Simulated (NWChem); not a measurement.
**GeSiH6O2 (SMILES O[SiH2][O][GeH3]): levels of theory compared**

Aim: a comparison of 4 runs (HF/STO-3G, HF/3-21G, B3LYP/6-31G*) of GeSiH6O2. 

The results are computed with NWChem 7.3.0.

### Step 1. Starting point

The species is GeSiH6O2 (10 atoms), meant as a singlet with charge 0. As SMILES, `O[SiH2][O][GeH3]`. Geometry: relaxed at PBE0-D4/def2-TZVP. This is one conformer, not always the lowest.

Bond lengths: O1–Si2 1.644 Å, Si2–O3 1.628 Å, O3–Ge4 1.779 Å, O1–H5 0.958 Å, Si2–H6 1.484 Å, Si2–H7 1.482 Å, Ge4–H8 1.536 Å, Ge4–H9 1.533 Å, Ge4–H10 1.538 Å. Some angles: O1–Si2–O3 112.9°, Si2–O3–Ge4 133.2°, O1–Si2–H6 110.7°, O1–Si2–H7 104.1°, O3–Si2–H6 106.1°, O3–Si2–H7 110.8°, Si2–O1–H5 117.7°, O3–Ge4–H8 108.0°, O3–Ge4–H9 105.7°, O3–Ge4–H10 108.6°.

### Step 2. Energy and forces at HF/STO-3G (run 1)

The input, geh6o2si.nw:

```
start geh6o2si
memory 2200 mb
geometry units bohr noautosym nocenter noautoz
   O     -1.80846790     1.00968067    -3.47142689
   Si    -0.50947016     2.32625286    -0.97623252
   O     -0.34695372     0.42348762     1.43505802
   Ge     1.28066739    -2.46817129     1.97911017
   H     -3.58518840     0.66612846    -3.41265641
   H     -2.01312524     4.53420886    -0.12321014
   H      2.05243154     3.05341947    -1.84418373
   H     -0.44408564    -4.64003353     1.12382013
   H      1.77161824    -2.56624808     4.83240765
   H      3.75923218    -2.43566800     0.46279393
end
basis spherical bse
   * library STO-3G
end
scf
   singlet
   rhf
   thresh 1e-08
   maxiter 80
   noprint "final vectors analysis"
end
task scf gradient
```

On the command line:

```
nwchem geh6o2si.nw > geh6o2si.out
```

Log:

```text
[...]
  functions       =    43
[...]
  wavefunction    = RHF
[...]
         Total SCF energy =  -2488.585171156216
      One-electron energy =  -4207.474553668279
      Two-electron energy =   1358.933159632458
 Nuclear repulsion energy =    359.956222879604
        Time for solution =      2.5s
[...]
                         RHF ENERGY GRADIENTS
    atom               coordinates                        gradient
                 x          y          z           x          y          z
   1 O      -1.808468   1.009681  -3.471427   -0.029002   0.005037   0.020800
   2 Si     -0.509470   2.326253  -0.976233   -0.012421  -0.032272  -0.007509
   3 O      -0.346954   0.423488   1.435058   -0.015013   0.037408  -0.014849
   4 Ge      1.280667  -2.468171   1.979110    0.007493  -0.016670   0.007750
   5 H      -3.585188   0.666128  -3.412656    0.026631   0.000718  -0.011688
   6 H      -2.013125   4.534209  -0.123210   -0.017609   0.022042   0.009709
   7 H       2.052432   3.053419  -1.844184    0.027933   0.005290  -0.008896
   8 H      -0.444086  -4.640034   1.123820   -0.024349  -0.026156  -0.011673
   9 H       1.771618  -2.566248   4.832408    0.005187   0.000943   0.037274
  10 H       3.759232  -2.435668   0.462794    0.031150   0.003660  -0.020916
[...]
```

Run time: 3.9 s. Hardware: 1 thread of AMD EPYC 9R45 (Zen 5), shared host; peak memory 0.1 GiB.

### Step 3. Energy and forces at HF/3-21G (run 2)

The input, run.py:

```python
from ase import Atoms
from ase.calculators.nwchem import NWChem

mol = Atoms(['O', 'Si', 'O', 'Ge', 'H', 'H', 'H', 'H', 'H', 'H'], positions=[
    [-0.957000, 0.534300, -1.837000],
    [-0.269600, 1.231000, -0.516600],
    [-0.183600, 0.224100, 0.759400],
    [0.677700, -1.306100, 1.047300],
    [-1.897200, 0.352500, -1.805900],
    [-1.065300, 2.399400, -0.065200],
    [1.086100, 1.615800, -0.975900],
    [-0.235000, -2.455400, 0.594700],
    [0.937500, -1.358000, 2.557200],
    [1.989300, -1.288900, 0.244900],
])

calc = NWChem(
    label='geh6o2si',
    theory='scf',
    memory='2200 mb',
    basis='3-21G',
    basispar='spherical bse',
    scf={'nopen': '0', 'rhf': None, 'thresh': '1e-08', 'maxiter': '80'},
)
mol.calc = calc

forces = mol.get_forces()
print(f"energy = {mol.get_potential_energy():.6f} eV")
print("forces (eV/A):")
for s, f in zip(mol.symbols, forces):
    print(f"{s:2s} {f[0]:10.5f} {f[1]:10.5f} {f[2]:10.5f}")
print("dipole (e A):", mol.get_dipole_moment().round(4))
```

On the command line:

```
export ASE_NWCHEM_COMMAND="nwchem PREFIX.nwi > PREFIX.nwo"
python run.py
```

Log:

```text
energy = -68170.488667 eV
forces (eV/A):
O    -0.59151   -0.38459   -0.40485
Si    0.59516    1.86837    0.32236
O     1.09061   -2.10815    0.33841
Ge   -0.93100    1.16569    0.31455
H    -0.33697   -0.29120   -0.49468
H     0.07065    0.00931   -0.15154
H    -0.09266    0.00231    0.09277
H     0.10871   -0.07693    0.02874
H     0.08901   -0.14840   -0.06099
H    -0.00206   -0.03646    0.01517
dipole (e A): [-0.1074 -0.235   0.1262]
```

The calculator wrote geh6o2si.nwi:

```
title "geh6o2si"

permanent_dir geh6o2si

scratch_dir geh6o2si

start geh6o2si

geometry units angstrom nocenter noautosym noautoz
  O  -9.5699999999999996e-01 5.3430000000000000e-01 -1.8370000000000000e+00
  Si -2.6960000000000001e-01 1.2310000000000001e+00 -5.1659999999999995e-01
  O  -1.8360000000000001e-01 2.2409999999999999e-01 7.5939999999999996e-01
  Ge 6.7769999999999997e-01 -1.3061000000000000e+00 1.0472999999999999e+00
  H  -1.8972000000000000e+00 3.5249999999999998e-01 -1.8059000000000001e+00
  H  -1.0652999999999999e+00 2.3994000000000000e+00 -6.5199999999999994e-02
  H  1.0861000000000001e+00 1.6157999999999999e+00 -9.7589999999999999e-01
  H  -2.3499999999999999e-01 -2.4554000000000000e+00 5.9470000000000001e-01
  H  9.3750000000000000e-01 -1.3580000000000001e+00 2.5571999999999999e+00
  H  1.9893000000000001e+00 -1.2888999999999999e+00 2.4490000000000001e-01
end

memory 2200 mb

basis spherical bse noprint
   * library 3-21G
end

scf
  nopen 0
  rhf
  thresh 1e-08
  maxiter 80
end

task scf gradient
```

geh6o2si.nwo:

```text
Northwest Computational Chemistry Package (NWChem) 7.3.0
             --------------------------------------------------------

           Job information
           ---------------

    nwchem branch   = 7.3.0
    use scalapack   = T
    input           = geh6o2si.nwi
    prefix          = geh6o2si.
    data base       = geh6o2si/geh6o2si.db
    status          = startup
    nproc           =        1

           Memory information
           ------------------

[... 5 lines left out ...]
    hardfail = no
[... 128 lines left out ...]
 Total energy =   -2505.472150
[... 8 lines left out ...]
         Quadratically convergent ROHF
[... 14 lines left out ...]
       Final RHF  results
[... 4 lines left out ...]
      Two-electron energy =   1345.058507410508
[... 53 lines left out ...]
                       ROHF Final Molecular Orbital Analysis
[... 260 lines left out ...]
                 ----------------------------------------
                 |  Time  |  1-e(secs)   |  2-e(secs)   |
                 ----------------------------------------
                 |  CPU   |       0.00   |       0.82   |
                 ----------------------------------------
                 |  WALL  |       0.00   |       0.82   |
                 ----------------------------------------

 Task  times  cpu:        3.6s     wall:        3.6s
 Total times  cpu:        3.6s     wall:        3.6s
```

Run time: 4.5 s. Hardware: 1 thread of AMD EPYC 9R45 (Zen 5), shared host; peak memory 0.1 GiB.

### Step 4. Energy and forces at B3LYP/6-31G(d) (Cartesian functions) (run 3)

The input, work.xyz:

```xyz
10

O     -0.957000     0.534300    -1.837000
Si    -0.269600     1.231000    -0.516600
O     -0.183600     0.224100     0.759400
Ge     0.677700    -1.306100     1.047300
H     -1.897200     0.352500    -1.805900
H     -1.065300     2.399400    -0.065200
H      1.086100     1.615800    -0.975900
H     -0.235000    -2.455400     0.594700
H      0.937500    -1.358000     2.557200
H      1.989300    -1.288900     0.244900
```

The input, run.py:

```python
from ase.io import read
from ase.calculators.nwchem import NWChem

atoms = read('work.xyz')

calc = NWChem(
    label='work',
    theory='dft',
    memory='2200 mb',
    basis='6-31G*',
    dft={'xc': 'b3lyp', 'mult': '1', 'grid': 'fine', 'convergence': 'energy 1e-08', 'iterations': '100', 'mulliken': None, 'print': 'low'},
)
atoms.calc = calc

forces = atoms.get_forces()
e = atoms.get_potential_energy()
print(f"E = {e:.6f} eV")
print("forces (eV/A):")
for s, f in zip(atoms.symbols, forces):
    print(f"{s:2s} {f[0]:10.5f} {f[1]:10.5f} {f[2]:10.5f}")
```

On the command line:

```
export ASE_NWCHEM_COMMAND="nwchem PREFIX.nwi > PREFIX.nwo"
python run.py
```

Log:

```text
E = -68583.572224 eV
forces (eV/A):
O     0.19952   -0.15267   -0.56431
Si    0.20157    0.54780   -0.05559
O    -0.23325    0.05800    0.51556
Ge    0.14558   -0.25726    0.01502
H    -0.43359   -0.08449    0.03790
H    -0.00185    0.05296    0.02247
H     0.01039    0.03805   -0.02036
H    -0.06376   -0.14141   -0.02844
H     0.03666   -0.02797    0.13941
H     0.13869   -0.03296   -0.06160
```

The calculator wrote work.nwi:

```
title "work"

permanent_dir work

scratch_dir work

start work

geometry units angstrom nocenter noautosym noautoz
  O  -9.5699999999999996e-01 5.3430000000000000e-01 -1.8370000000000000e+00
  Si -2.6960000000000001e-01 1.2310000000000001e+00 -5.1659999999999995e-01
  O  -1.8360000000000001e-01 2.2409999999999999e-01 7.5939999999999996e-01
  Ge 6.7769999999999997e-01 -1.3061000000000000e+00 1.0472999999999999e+00
  H  -1.8972000000000000e+00 3.5249999999999998e-01 -1.8059000000000001e+00
  H  -1.0652999999999999e+00 2.3994000000000000e+00 -6.5199999999999994e-02
  H  1.0861000000000001e+00 1.6157999999999999e+00 -9.7589999999999999e-01
  H  -2.3499999999999999e-01 -2.4554000000000000e+00 5.9470000000000001e-01
  H  9.3750000000000000e-01 -1.3580000000000001e+00 2.5571999999999999e+00
  H  1.9893000000000001e+00 -1.2888999999999999e+00 2.4490000000000001e-01
end

memory 2200 mb

basis noprint
   * library 6-31G*
end

dft
  xc b3lyp
  mult 1
  grid fine
  convergence energy 1e-08
  iterations 100
  mulliken
  print low
end

task dft gradient
```

work.nwo:

```text
Northwest Computational Chemistry Package (NWChem) 7.3.0
             --------------------------------------------------------

           Job information
           ---------------

    nwchem branch   = 7.3.0
    use scalapack   = T
    input           = work.nwi
    prefix          = work.
    data base       = work/work.db
    status          = startup
    nproc           =        1

           Memory information
           ------------------

[... 5 lines left out ...]
    hardfail = no
[... 39 lines left out ...]
            Nuclear Dipole moment (a.u.)
[... 91 lines left out ...]
         Total DFT energy =    -2520.399812131021
[... 1 line left out ...]
           Coulomb energy =     1462.820759293001
[... 1 line left out ...]
 Nuclear repulsion energy =      359.956248672863
[... 29 lines left out ...]
                         DFT ENERGY GRADIENTS

    atom               coordinates                        gradient
                 x          y          z           x          y          z
   1 O      -1.808468   1.009681  -3.471427   -0.003880   0.002969   0.010974
   2 Si     -0.509470   2.326253  -0.976232   -0.003920  -0.010653   0.001081
   3 O      -0.346954   0.423488   1.435058    0.004536  -0.001128  -0.010026
[... 6 lines of this table left out ...]
  10 H       3.759232  -2.435668   0.462794   -0.002697   0.000641   0.001198

 Task  times  cpu:       22.2s     wall:       22.2s
 Total times  cpu:       22.2s     wall:       22.2s
```

Run time: 23 s. Hardware: 1 thread of AMD EPYC 9R45 (Zen 5), shared host; peak memory 0.13 GiB.

### Step 5. Energy and gradient at B3LYP/6-31G(d) (spherical functions) (run 4)

The input, run.py:

```python
from ase import Atoms
from ase.calculators.nwchem import NWChem

system = Atoms(['O', 'Si', 'O', 'Ge', 'H', 'H', 'H', 'H', 'H', 'H'], positions=[
    [-0.957000, 0.534300, -1.837000],
    [-0.269600, 1.231000, -0.516600],
    [-0.183600, 0.224100, 0.759400],
    [0.677700, -1.306100, 1.047300],
    [-1.897200, 0.352500, -1.805900],
    [-1.065300, 2.399400, -0.065200],
    [1.086100, 1.615800, -0.975900],
    [-0.235000, -2.455400, 0.594700],
    [0.937500, -1.358000, 2.557200],
    [1.989300, -1.288900, 0.244900],
])

calc = NWChem(
    label='nw',
    theory='dft',
    memory='2200 mb',
    basis='6-31G*',
    basispar='spherical bse',
    dft={'xc': 'b3lyp', 'mult': '1', 'grid': 'fine', 'convergence': 'energy 1e-08', 'iterations': '100', 'mulliken': None},
)
system.calc = calc

forces = system.get_forces()
e = system.get_potential_energy()
print(f"E = {e:.6f} eV")
print("forces (eV/A):")
for s, f in zip(system.symbols, forces):
    print(f"{s:2s} {f[0]:10.5f} {f[1]:10.5f} {f[2]:10.5f}")
print("dipole (e A):", system.get_dipole_moment().round(4))
```

On the command line:

```
export ASE_NWCHEM_COMMAND="nwchem PREFIX.nwi > PREFIX.nwo"
python run.py
```

Log:

```text
E = -68583.305131 eV
forces (eV/A):
O     0.18707   -0.16311   -0.57798
Si    0.21988    0.58493   -0.06052
O    -0.25906    0.08181    0.53217
Ge    0.15972   -0.28082    0.02072
H    -0.43745   -0.09127    0.03116
H    -0.00093    0.05296    0.02509
H     0.00915    0.03641   -0.01939
H    -0.08469   -0.16383   -0.03913
H     0.03975   -0.02602    0.16789
H     0.16661   -0.03111   -0.07996
dipole (e A): [-0.1186 -0.2477  0.1032]
```

The calculator wrote nw.nwi:

```
title "nw"

permanent_dir nw

scratch_dir nw

start nw

geometry units angstrom nocenter noautosym noautoz
  O  -9.5699999999999996e-01 5.3430000000000000e-01 -1.8370000000000000e+00
  Si -2.6960000000000001e-01 1.2310000000000001e+00 -5.1659999999999995e-01
  O  -1.8360000000000001e-01 2.2409999999999999e-01 7.5939999999999996e-01
  Ge 6.7769999999999997e-01 -1.3061000000000000e+00 1.0472999999999999e+00
  H  -1.8972000000000000e+00 3.5249999999999998e-01 -1.8059000000000001e+00
  H  -1.0652999999999999e+00 2.3994000000000000e+00 -6.5199999999999994e-02
  H  1.0861000000000001e+00 1.6157999999999999e+00 -9.7589999999999999e-01
  H  -2.3499999999999999e-01 -2.4554000000000000e+00 5.9470000000000001e-01
  H  9.3750000000000000e-01 -1.3580000000000001e+00 2.5571999999999999e+00
  H  1.9893000000000001e+00 -1.2888999999999999e+00 2.4490000000000001e-01
end

memory 2200 mb

basis spherical bse noprint
   * library 6-31G*
end

dft
  xc b3lyp
  mult 1
  grid fine
  convergence energy 1e-08
  iterations 100
  mulliken
end

task dft gradient
```

nw.nwo:

```text
Northwest Computational Chemistry Package (NWChem) 7.3.0
             --------------------------------------------------------

           Job information
           ---------------

    nwchem branch   = 7.3.0
    use scalapack   = T
    input           = nw.nwi
    prefix          = nw.
    data base       = nw/nw.db
    status          = startup
    nproc           =        1

           Memory information
           ------------------

[... 5 lines left out ...]
    hardfail = no
[... 108 lines left out ...]
  convergence criterion.
[... 43 lines left out ...]
          Spatial weights used:  Erf1
[... 32 lines left out ...]
 1-e energy   =   -4220.940061
[... 41 lines left out ...]
           Coulomb energy =     1462.929742075671
[... 701 lines left out ...]
          Convergence on density requested:  1.00D-05
[... 29 lines left out ...]
          total energy or number of iterations.
[... 36 lines left out ...]
                 ----------------------------------------
                 |  Time  |  1-e(secs)   |  2-e(secs)   |
                 ----------------------------------------
                 |  CPU   |       0.01   |       5.86   |
                 ----------------------------------------
                 |  WALL  |       0.01   |       5.86   |
                 ----------------------------------------

 Task  times  cpu:       18.9s     wall:       18.9s
 Total times  cpu:       18.9s     wall:       18.9s
```

Run time: 20 s. Hardware: 1 thread of AMD EPYC 9R45 (Zen 5), shared host; peak memory 0.13 GiB.

### Step 6. The series

```
run                               level  Cartesian functions  iteration cap   energy (Eh)  dipole moment (D)  largest force (eV/Å)  wall time
  1                           HF/STO-3G                   no             80  -2488.585171               0.80                 2.209      3.9 s
  2                            HF/3-21G                   no             80  -2505.219271               1.38                 2.398      4.5 s
  3  B3LYP/6-31G* (Cartesian functions)                  yes            100  -2520.399812                  –                 0.618       23 s
  4  B3LYP/6-31G* (spherical functions)                   no            100  -2520.389997               1.41                 0.629       20 s
```

### Step 7. Summary of results

```
                       quantity           value
            run 4: total energy  -2520.39000 Eh
           run 4: dipole moment          1.41 D
             run 4: HOMO energy        -8.11 eV
             run 4: LUMO energy         0.04 eV
           run 4: HOMO–LUMO gap         8.15 eV
run 4: largest force on an atom      0.629 eV/Å
```

What this shows: Over runs 1, 2, 4 the dipole moment (its size) runs from 0.80 D (HF/STO-3G) to 1.41 D (B3LYP/6-31G*). The two ends differ in method and basis. In run 1 the basis is minimal, so the values are rough. All runs together took 51 s, the longest 23 s.
